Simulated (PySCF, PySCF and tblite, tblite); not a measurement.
# C2H8O2SeSi2: conformers and averaged spectra, part 3 of 4

PySCF and tblite. Atoms count from 0.

## Step 3: GFN2-xTB relaxation, conformer 4

The job: settings as JSON, then the geometry in Å.

```
{"job": {"xc": "GFN2-xTB", "basis": "xTB", "kind": "relax"}, "charge": 0, "multiplicity": 1}
C     -2.832100     0.212300     0.523400
C     -1.562300    -0.317200    -0.021300
O     -1.202800    -1.505800     0.271400
O     -0.781100     0.482900    -0.864900
Si     0.745700    -0.044400    -1.518200
Si     2.212300    -0.371600     0.121100
Se     2.398900     1.540800     1.353300
H     -2.802900     1.329400     0.547200
H     -3.673900    -0.118000    -0.122700
H     -3.011600    -0.156800     1.562100
H      0.556600    -1.292700    -2.281600
H      1.257300     0.998100    -2.422400
H      3.522400    -0.716800    -0.436100
H      1.752400    -1.466300     0.983100
H      3.416800     0.867000     2.283500
```

Output:

```text
step      E/eV     max force
  0    -630.79443    4.641
  1    -631.06170    4.842
  2    -631.23871    0.754
  3    -631.29182    0.657
  4    -631.33955    0.636
  5    -631.36870    0.639
  6    -631.45463    0.743
  7    -631.48736    0.655
  8    -631.52767    0.463
  9    -631.55552    0.581
 10    -631.57437    0.405
 11    -631.58198    0.164
 12    -631.58442    0.117
 13    -631.58586    0.136
 14    -631.58765    0.132
 15    -631.58898    0.108
 16    -631.58981    0.083
 17    -631.59044    0.073
 18    -631.59117    0.080
 19    -631.59202    0.094
 20    -631.59285    0.082
 21    -631.59350    0.074
 22    -631.59406    0.078
 23    -631.59465    0.089
 24    -631.59529    0.083
 25    -631.59590    0.059
 26    -631.59654    0.069
 27    -631.59728    0.082
 28    -631.59809    0.078
 29    -631.59889    0.071
 30    -631.59969    0.064
 31    -631.60064    0.073
 32    -631.60182    0.088
 33    -631.60304    0.084
 34    -631.60410    0.080
 35    -631.60503    0.079
 36    -631.60605    0.084
 37    -631.60712    0.087
 38    -631.60791    0.061
 39    -631.60836    0.051
 40    -631.60872    0.057
 41    -631.60908    0.090
 42    -631.60952    0.066
 43    -631.60993    0.051
 44    -631.61023    0.043
 45    -631.61040    0.054
 46    -631.61076    0.068
 47    -631.61106    0.056
 48    -631.61134    0.053
 49    -631.61158    0.055
 50    -631.61173    0.142
 51    -631.61217    0.061
 52    -631.61304    0.108
 53    -631.61385    0.580
 54    -631.61622    0.157
 55    -631.61871    0.125
 56    -631.60896    1.471
 57    -631.62049    0.198
 58    -631.62071    0.336
 59    -631.62037    0.331
 60    -631.62761    0.998
 61    -631.63517    0.376
 62    -631.65016    0.572
 63    -631.65852    1.168
 64    -631.67119    0.451
 65    -631.67786    0.155
 66    -631.67996    0.254
 67    -631.68428    0.151
 68    -631.68733    0.218
 69    -631.69060    0.254
 70    -631.69259    0.118
 71    -631.69423    0.092
 72    -631.69549    0.123
 73    -631.69720    0.163
 74    -631.69872    0.116
 75    -631.69999    0.088
 76    -631.70094    0.084
 77    -631.70214    0.084
 78    -631.70341    0.083
 79    -631.70439    0.062
 80    -631.70498    0.063
 81    -631.70549    0.060
 82    -631.70618    0.071
 83    -631.70702    0.078
 84    -631.70781    0.088
 85    -631.70841    0.078
 86    -631.70895    0.090
 87    -631.70949    0.088
 88    -631.71011    0.062
 89    -631.71058    0.054
 90    -631.71094    0.045
 91    -631.71127    0.038
 92    -631.71127    0.038
 93    -631.71139    0.028
 94    -631.71158    0.026
 95    -631.71167    0.029
 96    -631.71187    0.036
 97    -631.71200    0.050
 98    -631.71211    0.028
 99    -631.71219    0.022
100    -631.71227    0.024
101    -631.71234    0.023
102    -631.71239    0.016
103    -631.71243    0.015
104    -631.71247    0.017
105    -631.71253    0.021
106    -631.71260    0.025
107    -631.71267    0.021
108    -631.71274    0.020
109    -631.71280    0.016
110    -631.71286    0.023
111    -631.71293    0.030
112    -631.71300    0.031
113    -631.71309    0.024
114    -631.71317    0.025
115    -631.71325    0.023
116    -631.71333    0.026
117    -631.71341    0.027
118    -631.71347    0.019
119    -631.71352    0.016
120    -631.71356    0.014
121    -631.71360    0.015
122    -631.71365    0.018
123    -631.71369    0.016
124    -631.71374    0.018
125    -631.71379    0.023
126    -631.71385    0.025
127    -631.71392    0.020
128    -631.71398    0.023
129    -631.71402    0.016
130    -631.71405    0.017
131    -631.71409    0.018
132    -631.71415    0.023
133    -631.71422    0.030
134    -631.71430    0.025
135    -631.71439    0.024
136    -631.71447    0.024
137    -631.71455    0.022
138    -631.71463    0.025
139    -631.71471    0.025
140    -631.71479    0.020
141    -631.71484    0.018
142    -631.71488    0.019
143    -631.71493    0.027
144    -631.71501    0.029
145    -631.71509    0.027
146    -631.71514    0.017
147    -631.71517    0.014
148    -631.71519    0.016
149    -631.71523    0.021
150    -631.71529    0.024
151    -631.71534    0.022
152    -631.71538    0.015
153    -631.71542    0.014
154    -631.71545    0.018
155    -631.71549    0.019
156    -631.71552    0.015
157    -631.71555    0.012
158    -631.71557    0.012
159    -631.71559    0.012
160    -631.71561    0.011
161    -631.71563    0.012
162    -631.71565    0.011
163    -631.71566    0.008
164    -631.71567    0.008
165    -631.71569    0.008
166    -631.71570    0.010
167    -631.71572    0.011
168    -631.71573    0.009
169    -631.71574    0.008
170    -631.71575    0.005
171    -631.71575    0.006
172    -631.71576    0.007
173    -631.71576    0.005
174    -631.71577    0.006
175    -631.71577    0.006
176    -631.71578    0.007
177    -631.71579    0.007
178    -631.71580    0.005
179    -631.71580    0.005
180    -631.71581    0.005
181    -631.71581    0.005
182    -631.71582    0.008
183    -631.71583    0.009
184    -631.71584    0.007
185    -631.71584    0.004
186    -631.71584    0.005
187    -631.71585    0.007
188    -631.71585    0.008
189    -631.71586    0.007
190    -631.71586    0.005
191    -631.71587    0.005
192    -631.71587    0.005
193    -631.71587    0.005
194    -631.71588    0.005
195    -631.71588    0.004
```

Relaxing gained 0.921 eV and moved the atoms by 0.56 Å on average (rms).

GFN2-xTB relaxation, conformer 5:

The job: settings as JSON, then the geometry in Å.

```
{"job": {"xc": "GFN2-xTB", "basis": "xTB", "kind": "relax"}, "charge": 0, "multiplicity": 1}
C      3.184400     0.737900     0.605600
C      2.082400    -0.066900    -0.018200
O      2.386700    -0.970600    -0.844700
O      0.756700     0.210600     0.312100
Si    -0.593400    -0.674200    -0.348000
Si    -2.499000     0.139100     0.481500
Se    -4.257000    -1.000700    -0.402500
H      2.833800     1.182400     1.570000
H      4.067600     0.099200     0.805700
H      3.456700     1.559500    -0.080600
H     -0.600900    -0.518000    -1.819200
H     -0.480000    -2.100700    -0.010600
H     -2.616200     1.566100     0.151300
H     -2.485300    -0.017000     1.943500
H     -5.241000    -0.138700     0.419400
```

Output:

```text
step      E/eV     max force
  0    -630.91648    4.171
  1    -631.14071    4.512
  2    -631.31979    0.700
  3    -631.38307    0.701
  4    -631.42559    0.662
  5    -631.46069    0.700
  6    -631.51458    0.593
  7    -631.54035    0.508
  8    -631.56819    0.373
  9    -631.58782    0.458
 10    -631.60319    0.428
 11    -631.61441    0.255
 12    -631.62180    0.269
 13    -631.62840    0.340
 14    -631.63751    0.349
 15    -631.64543    0.240
 16    -631.64979    0.154
 17    -631.65203    0.143
 18    -631.65376    0.133
 19    -631.65594    0.179
 20    -631.65869    0.177
 21    -631.66134    0.137
 22    -631.66357    0.139
 23    -631.66561    0.162
 24    -631.66736    0.147
 25    -631.66861    0.096
 26    -631.66938    0.064
 27    -631.66987    0.064
 28    -631.67019    0.040
 29    -631.67019    0.040
 30    -631.67032    0.031
 31    -631.67051    0.039
 32    -631.67060    0.048
 33    -631.67075    0.046
 34    -631.67101    0.031
 35    -631.67112    0.027
 36    -631.67137    0.044
 37    -631.67163    0.054
 38    -631.67192    0.051
 39    -631.67214    0.035
 40    -631.67237    0.051
 41    -631.67268    0.060
 42    -631.67313    0.059
 43    -631.67364    0.057
 44    -631.67405    0.042
 45    -631.67433    0.048
 46    -631.67463    0.050
 47    -631.67504    0.051
 48    -631.67556    0.061
 49    -631.67608    0.058
 50    -631.67654    0.053
 51    -631.67695    0.057
 52    -631.67739    0.063
 53    -631.67779    0.064
 54    -631.67807    0.040
 55    -631.67827    0.050
 56    -631.67845    0.052
 57    -631.67862    0.043
 58    -631.67875    0.039
 59    -631.67885    0.027
 60    -631.67894    0.029
 61    -631.67905    0.042
 62    -631.67921    0.051
 63    -631.67937    0.042
 64    -631.67949    0.024
 65    -631.67956    0.021
 66    -631.67962    0.019
 67    -631.67969    0.023
 68    -631.67977    0.023
 69    -631.67985    0.023
 70    -631.67990    0.022
 71    -631.67994    0.019
 72    -631.67998    0.017
 73    -631.68003    0.020
 74    -631.68006    0.019
 75    -631.68010    0.019
 76    -631.68014    0.017
 77    -631.68018    0.017
 78    -631.68021    0.020
 79    -631.68025    0.020
 80    -631.68027    0.017
 81    -631.68030    0.012
 82    -631.68032    0.010
 83    -631.68033    0.010
 84    -631.68035    0.014
 85    -631.68038    0.017
 86    -631.68042    0.018
 87    -631.68047    0.024
 88    -631.68053    0.024
 89    -631.68058    0.016
 90    -631.68063    0.016
 91    -631.68069    0.027
 92    -631.68079    0.039
 93    -631.68093    0.048
 94    -631.68110    0.042
 95    -631.68126    0.035
 96    -631.68138    0.032
 97    -631.68141    0.045
 98    -631.68155    0.042
 99    -631.68165    0.027
100    -631.68179    0.031
101    -631.68190    0.038
102    -631.68204    0.037
103    -631.68219    0.030
104    -631.68240    0.047
105    -631.68185    0.145
106    -631.68278    0.047
107    -631.68298    0.040
108    -631.68322    0.092
109    -631.68341    0.018
110    -631.68347    0.022
111    -631.68356    0.045
112    -631.68362    0.038
113    -631.68385    0.023
114    -631.68405    0.029
115    -631.68426    0.025
116    -631.68431    0.016
117    -631.68434    0.019
118    -631.68437    0.016
119    -631.68441    0.015
120    -631.68444    0.017
121    -631.68447    0.014
122    -631.68450    0.012
123    -631.68453    0.012
124    -631.68455    0.012
125    -631.68458    0.010
126    -631.68462    0.013
127    -631.68467    0.013
128    -631.68468    0.020
129    -631.68472    0.011
130    -631.68474    0.011
131    -631.68477    0.012
132    -631.68479    0.014
133    -631.68483    0.017
134    -631.68487    0.019
135    -631.68493    0.016
136    -631.68498    0.012
137    -631.68500    0.012
138    -631.68499    0.015
139    -631.68501    0.009
140    -631.68502    0.008
141    -631.68503    0.005
142    -631.68503    0.005
143    -631.68503    0.005
144    -631.68503    0.004
```

The energy fell by 0.769 eV, and the atoms moved 0.37 Å (root mean square).

## Step 4: Shieldings, conformer 1: KT3/pcSseg-1 in cyclohexane

The job: settings as JSON, then the geometry in Å.

```
{"job": {"xc": "KT3", "basis": "pcSseg-1", "solvent": "cyclohexane", "kind": "nmr", "pop": true}, "charge": 0, "multiplicity": 1}
C     -2.864930     0.134794    -0.324756
C     -1.379250     0.090906    -0.114265
O     -0.610215     0.860698    -0.649861
O     -0.989351    -0.851968     0.701312
Si     0.620222    -1.131709     1.135441
Si     1.741257     0.499685    -0.059723
Se     3.991591     0.122346     0.529553
H     -3.118864     0.917625    -1.032654
H     -3.204241    -0.831667    -0.691034
H     -3.352816     0.320245     0.629983
H      0.514339    -1.021058     2.590665
H      0.746689    -2.537447     0.750220
H      1.567729     1.892725     0.353483
H      1.804114     0.366773    -1.515485
H      4.529312     1.176040    -0.263072
```

Output:

```text
coarse grid: 60656 points
cycle   1  E = -3228.2112786726  dE = -1.156e-01  |g| = 1.157e+00  |ddm| = 3.618e+00
cycle   2  E = -3227.2886287257  dE =  9.226e-01  |g| = 2.301e+00  |ddm| = 3.194e+00
cycle   3  E = -3228.3648083110  dE = -1.076e+00  |g| = 5.763e-01  |ddm| = 2.856e+00
cycle   4  E = -3228.4211687795  dE = -5.636e-02  |g| = 2.812e-01  |ddm| = 6.095e-01
cycle   5  E = -3228.4344107286  dE = -1.324e-02  |g| = 7.249e-02  |ddm| = 2.305e-01
cycle   6  E = -3228.4355887819  dE = -1.178e-03  |g| = 2.051e-02  |ddm| = 8.812e-02
cycle   7  E = -3228.4356657296  dE = -7.695e-05  |g| = 3.471e-03  |ddm| = 1.718e-02
cycle   8  E = -3228.4356675469  dE = -1.817e-06  |g| = 1.109e-03  |ddm| = 4.345e-03
final grid: 124736 points
cycle   9  E = -3228.4357064230  dE =  5.137e-07  |g| = 1.748e-03  |ddm| = 4.419e-03
cycle  10  E = -3228.4357047958  dE =  1.627e-06  |g| = 3.037e-03  |ddm| = 6.121e-03
cycle  11  E = -3228.4357073144  dE = -2.519e-06  |g| = 6.695e-04  |ddm| = 3.612e-03
cycle  12  E = -3228.4357074107  dE = -9.633e-08  |g| = 5.655e-05  |ddm| = 5.725e-04
cycle  13  E = -3228.4357074113  dE = -6.166e-10  |g| = 7.953e-06  |ddm| = 5.898e-05
converged SCF energy = -3228.4357074113

GIAO shielding tensors (ppm)
atom      isotropic    diamagn.    paramagn.     s11        s22        s33       span
  0 C      161.965     248.883     -86.918    142.017    152.307    191.571     49.553
  1 C       15.955     254.579    -238.625    -62.713     34.814     75.764    138.477
  2 O      -66.644     407.916    -474.560   -291.719   -137.918    229.705    521.424
  3 O      141.232     402.883    -261.651     12.490    168.698    242.508    230.018
  4 Si     395.736     883.000    -487.263    361.822    375.397    449.990     88.168
  5 Si     448.194     879.661    -431.468    439.470    452.187    452.924     13.454
  6 Se    2187.545    3004.529    -816.985   2011.374   2025.703   2525.557    514.182
  7 H       29.770      28.313       1.456     25.411     28.663     35.235      9.824
  8 H       29.430      28.025       1.405     25.744     28.322     34.224      8.480
  9 H       29.407      27.712       1.696     25.828     28.202     34.192      8.364
 10 H       26.797      29.713      -2.916     22.761     26.099     31.530      8.769
 11 H       26.797      29.857      -3.060     22.770     26.097     31.524      8.754
 12 H       26.212      30.258      -4.046     20.380     26.650     31.605     11.225
 13 H       26.203      30.401      -4.197     20.364     26.637     31.608     11.244
 14 H       32.339      30.330       2.009     22.392     26.945     47.680     25.289
```

It took 25 s on 1 thread of Arm Neoverse V1, shared host; peak memory 0.86 GiB.

This run: HOMO -5.32 eV, LUMO -1.59 eV; dipole 4.24 D.

## Step 5: Single-point energy, conformer 1: B3LYP/def2-SVP in cyclohexane

Changed since step 4:

```diff
@@ -1,2 +1,2 @@
-{"job": {"xc": "KT3", "basis": "pcSseg-1", "solvent": "cyclohexane", "kind": "nmr", "pop": true}, "charge": 0, "multiplicity": 1}
+{"job": {"xc": "B3LYP", "basis": "def2-SVP", "solvent": "cyclohexane", "kind": "sp"}, "charge": 0, "multiplicity": 1}
 C     -2.864930     0.134794    -0.324756
```

Output:

```text
coarse grid: 60656 points
cycle   1  E = -3211.3240836507  dE = -2.412e-02  |g| = 9.703e-01  |ddm| = 3.937e+00
cycle   2  E = -3210.9636830510  dE =  3.604e-01  |g| = 1.672e+00  |ddm| = 2.315e+00
cycle   3  E = -3211.4911096860  dE = -5.274e-01  |g| = 2.806e-01  |ddm| = 1.639e+00
cycle   4  E = -3211.5056596635  dE = -1.455e-02  |g| = 9.620e-02  |ddm| = 3.023e-01
cycle   5  E = -3211.5071972710  dE = -1.538e-03  |g| = 2.520e-02  |ddm| = 8.609e-02
cycle   6  E = -3211.5073498267  dE = -1.526e-04  |g| = 6.479e-03  |ddm| = 3.125e-02
cycle   7  E = -3211.5073567979  dE = -6.971e-06  |g| = 8.653e-04  |ddm| = 5.074e-03
final grid: 124736 points
cycle   8  E = -3211.5073642896  dE =  2.203e-07  |g| = 1.437e-03  |ddm| = 2.688e-03
cycle   9  E = -3211.5073629174  dE =  1.372e-06  |g| = 3.036e-03  |ddm| = 3.709e-03
cycle  10  E = -3211.5073646988  dE = -1.781e-06  |g| = 2.144e-04  |ddm| = 2.506e-03
cycle  11  E = -3211.5073647094  dE = -1.066e-08  |g| = 3.687e-05  |ddm| = 2.331e-04
cycle  12  E = -3211.5073647097  dE = -2.865e-10  |g| = 6.484e-06  |ddm| = 3.703e-05
converged SCF energy = -3211.5073647097
```

It took 11 s on 1 thread of Arm Neoverse V1, shared host; peak memory 0.73 GiB.

This run: HOMO -6.03 eV, LUMO -0.73 eV; dipole 4.32 D.

## Step 6: Shieldings, conformer 2: KT3/pcSseg-1 in cyclohexane

The job: settings as JSON, then the geometry in Å.

```
{"job": {"xc": "KT3", "basis": "pcSseg-1", "solvent": "cyclohexane", "kind": "nmr", "pop": false}, "charge": 0, "multiplicity": 1}
C     -2.818804     0.488648     0.528391
C     -1.361576     0.184850     0.335634
O     -0.661004    -0.294197     1.201047
O     -0.912955     0.485868    -0.855058
Si     0.677930     0.247281    -1.366154
Si     1.686573    -0.639724     0.524871
Se     3.932333    -1.087722    -0.027763
H     -2.987852     1.550083     0.358743
H     -3.399478    -0.063798    -0.207448
H     -3.126994     0.215065     1.532720
H      0.446537    -0.590666    -2.542377
H      1.015753     1.607939    -1.790011
H      1.310366    -1.999695     0.899027
H      1.848534     0.257956     1.668985
H      4.346223     0.254246    -0.282519
```

Output:

```text
coarse grid: 60656 points
cycle   1  E = -3228.2128906037  dE = -1.241e-01  |g| = 1.160e+00  |ddm| = 3.617e+00
cycle   2  E = -3227.2967627334  dE =  9.161e-01  |g| = 2.298e+00  |ddm| = 3.159e+00
cycle   3  E = -3228.3696669867  dE = -1.073e+00  |g| = 5.681e-01  |ddm| = 2.813e+00
cycle   4  E = -3228.4237638249  dE = -5.410e-02  |g| = 2.819e-01  |ddm| = 5.989e-01
cycle   5  E = -3228.4371459787  dE = -1.338e-02  |g| = 7.073e-02  |ddm| = 2.320e-01
cycle   6  E = -3228.4382564154  dE = -1.110e-03  |g| = 2.086e-02  |ddm| = 8.829e-02
cycle   7  E = -3228.4383369505  dE = -8.054e-05  |g| = 3.891e-03  |ddm| = 1.920e-02
cycle   8  E = -3228.4383392453  dE = -2.295e-06  |g| = 1.341e-03  |ddm| = 5.102e-03
final grid: 124736 points
cycle   9  E = -3228.4383273715  dE =  8.390e-07  |g| = 2.247e-03  |ddm| = 5.748e-03
cycle  10  E = -3228.4383244589  dE =  2.913e-06  |g| = 4.089e-03  |ddm| = 7.944e-03
cycle  11  E = -3228.4383287673  dE = -4.308e-06  |g| = 8.872e-04  |ddm| = 4.746e-03
cycle  12  E = -3228.4383289371  dE = -1.699e-07  |g| = 7.453e-05  |ddm| = 7.458e-04
cycle  13  E = -3228.4383289381  dE = -1.004e-09  |g| = 1.195e-05  |ddm| = 7.353e-05
cycle  14  E = -3228.4383289382  dE = -2.819e-11  |g| = 4.200e-06  |ddm| = 1.328e-05
converged SCF energy = -3228.4383289382

GIAO shielding tensors (ppm)
atom      isotropic    diamagn.    paramagn.     s11        s22        s33       span
  0 C      162.055     248.808     -86.752    142.151    152.393    191.622     49.470
  1 C       16.243     254.381    -238.139    -62.260     35.393     75.595    137.855
  2 O      -66.278     407.432    -473.710   -291.958   -138.793    231.916    523.874
  3 O      133.152     403.762    -270.611     10.201    160.630    228.624    218.422
  4 Si     406.509     883.681    -477.173    365.839    401.451    452.235     86.396
  5 Si     449.129     879.867    -430.738    423.917    455.272    468.198     44.281
  6 Se    2183.564    3004.833    -821.269   1989.476   2068.409   2492.807    503.331
  7 H       29.453      28.084       1.369     25.822     28.311     34.227      8.405
  8 H       29.441      27.953       1.488     25.810     28.302     34.212      8.402
  9 H       29.794      28.037       1.757     25.441     28.675     35.265      9.823
 10 H       27.007      30.301      -3.294     23.055     26.243     31.721      8.666
 11 H       27.067      30.713      -3.646     23.115     26.388     31.696      8.581
 12 H       26.743      29.730      -2.987     21.659     27.211     31.358      9.699
 13 H       26.115      30.198      -4.083     19.938     26.826     31.581     11.643
 14 H       32.583      31.204       1.379     22.858     27.407     47.486     24.628
```

Run time: 23 s. Hardware: 1 thread of Arm Neoverse V1, shared host; peak memory 0.95 GiB.

This run: HOMO -5.39 eV, LUMO -1.36 eV; dipole 4.48 D.

## Step 7: Single-point energy, conformer 2: B3LYP/def2-SVP in cyclohexane

Changed since step 6:

```diff
@@ -1,2 +1,2 @@
-{"job": {"xc": "KT3", "basis": "pcSseg-1", "solvent": "cyclohexane", "kind": "nmr", "pop": false}, "charge": 0, "multiplicity": 1}
+{"job": {"xc": "B3LYP", "basis": "def2-SVP", "solvent": "cyclohexane", "kind": "sp"}, "charge": 0, "multiplicity": 1}
 C     -2.818804     0.488648     0.528391
```

Output:

```text
coarse grid: 60656 points
cycle   1  E = -3211.3251890604  dE = -3.303e-02  |g| = 9.733e-01  |ddm| = 3.934e+00
cycle   2  E = -3210.9603403032  dE =  3.648e-01  |g| = 1.678e+00  |ddm| = 2.331e+00
cycle   3  E = -3211.4936811885  dE = -5.333e-01  |g| = 2.812e-01  |ddm| = 1.649e+00
cycle   4  E = -3211.5083006563  dE = -1.462e-02  |g| = 9.474e-02  |ddm| = 2.997e-01
cycle   5  E = -3211.5097797621  dE = -1.479e-03  |g| = 2.531e-02  |ddm| = 8.432e-02
cycle   6  E = -3211.5099342269  dE = -1.545e-04  |g| = 6.568e-03  |ddm| = 3.205e-02
cycle   7  E = -3211.5099416244  dE = -7.398e-06  |g| = 9.035e-04  |ddm| = 5.466e-03
final grid: 124736 points
cycle   8  E = -3211.5099014801  dE =  1.904e-07  |g| = 1.456e-03  |ddm| = 3.370e-03
cycle   9  E = -3211.5099001077  dE =  1.372e-06  |g| = 3.042e-03  |ddm| = 3.717e-03
cycle  10  E = -3211.5099018883  dE = -1.781e-06  |g| = 2.386e-04  |ddm| = 2.519e-03
cycle  11  E = -3211.5099018997  dE = -1.141e-08  |g| = 3.398e-05  |ddm| = 2.448e-04
cycle  12  E = -3211.5099019000  dE = -2.638e-10  |g| = 7.356e-06  |ddm| = 3.718e-05
converged SCF energy = -3211.5099019000
```

Run time: 11 s. Hardware: 1 thread of Arm Neoverse V1, shared host; peak memory 0.73 GiB.

Key values: HOMO -6.08 eV, LUMO -0.46 eV; dipole 4.59 D.

[end of part 3 of 4]
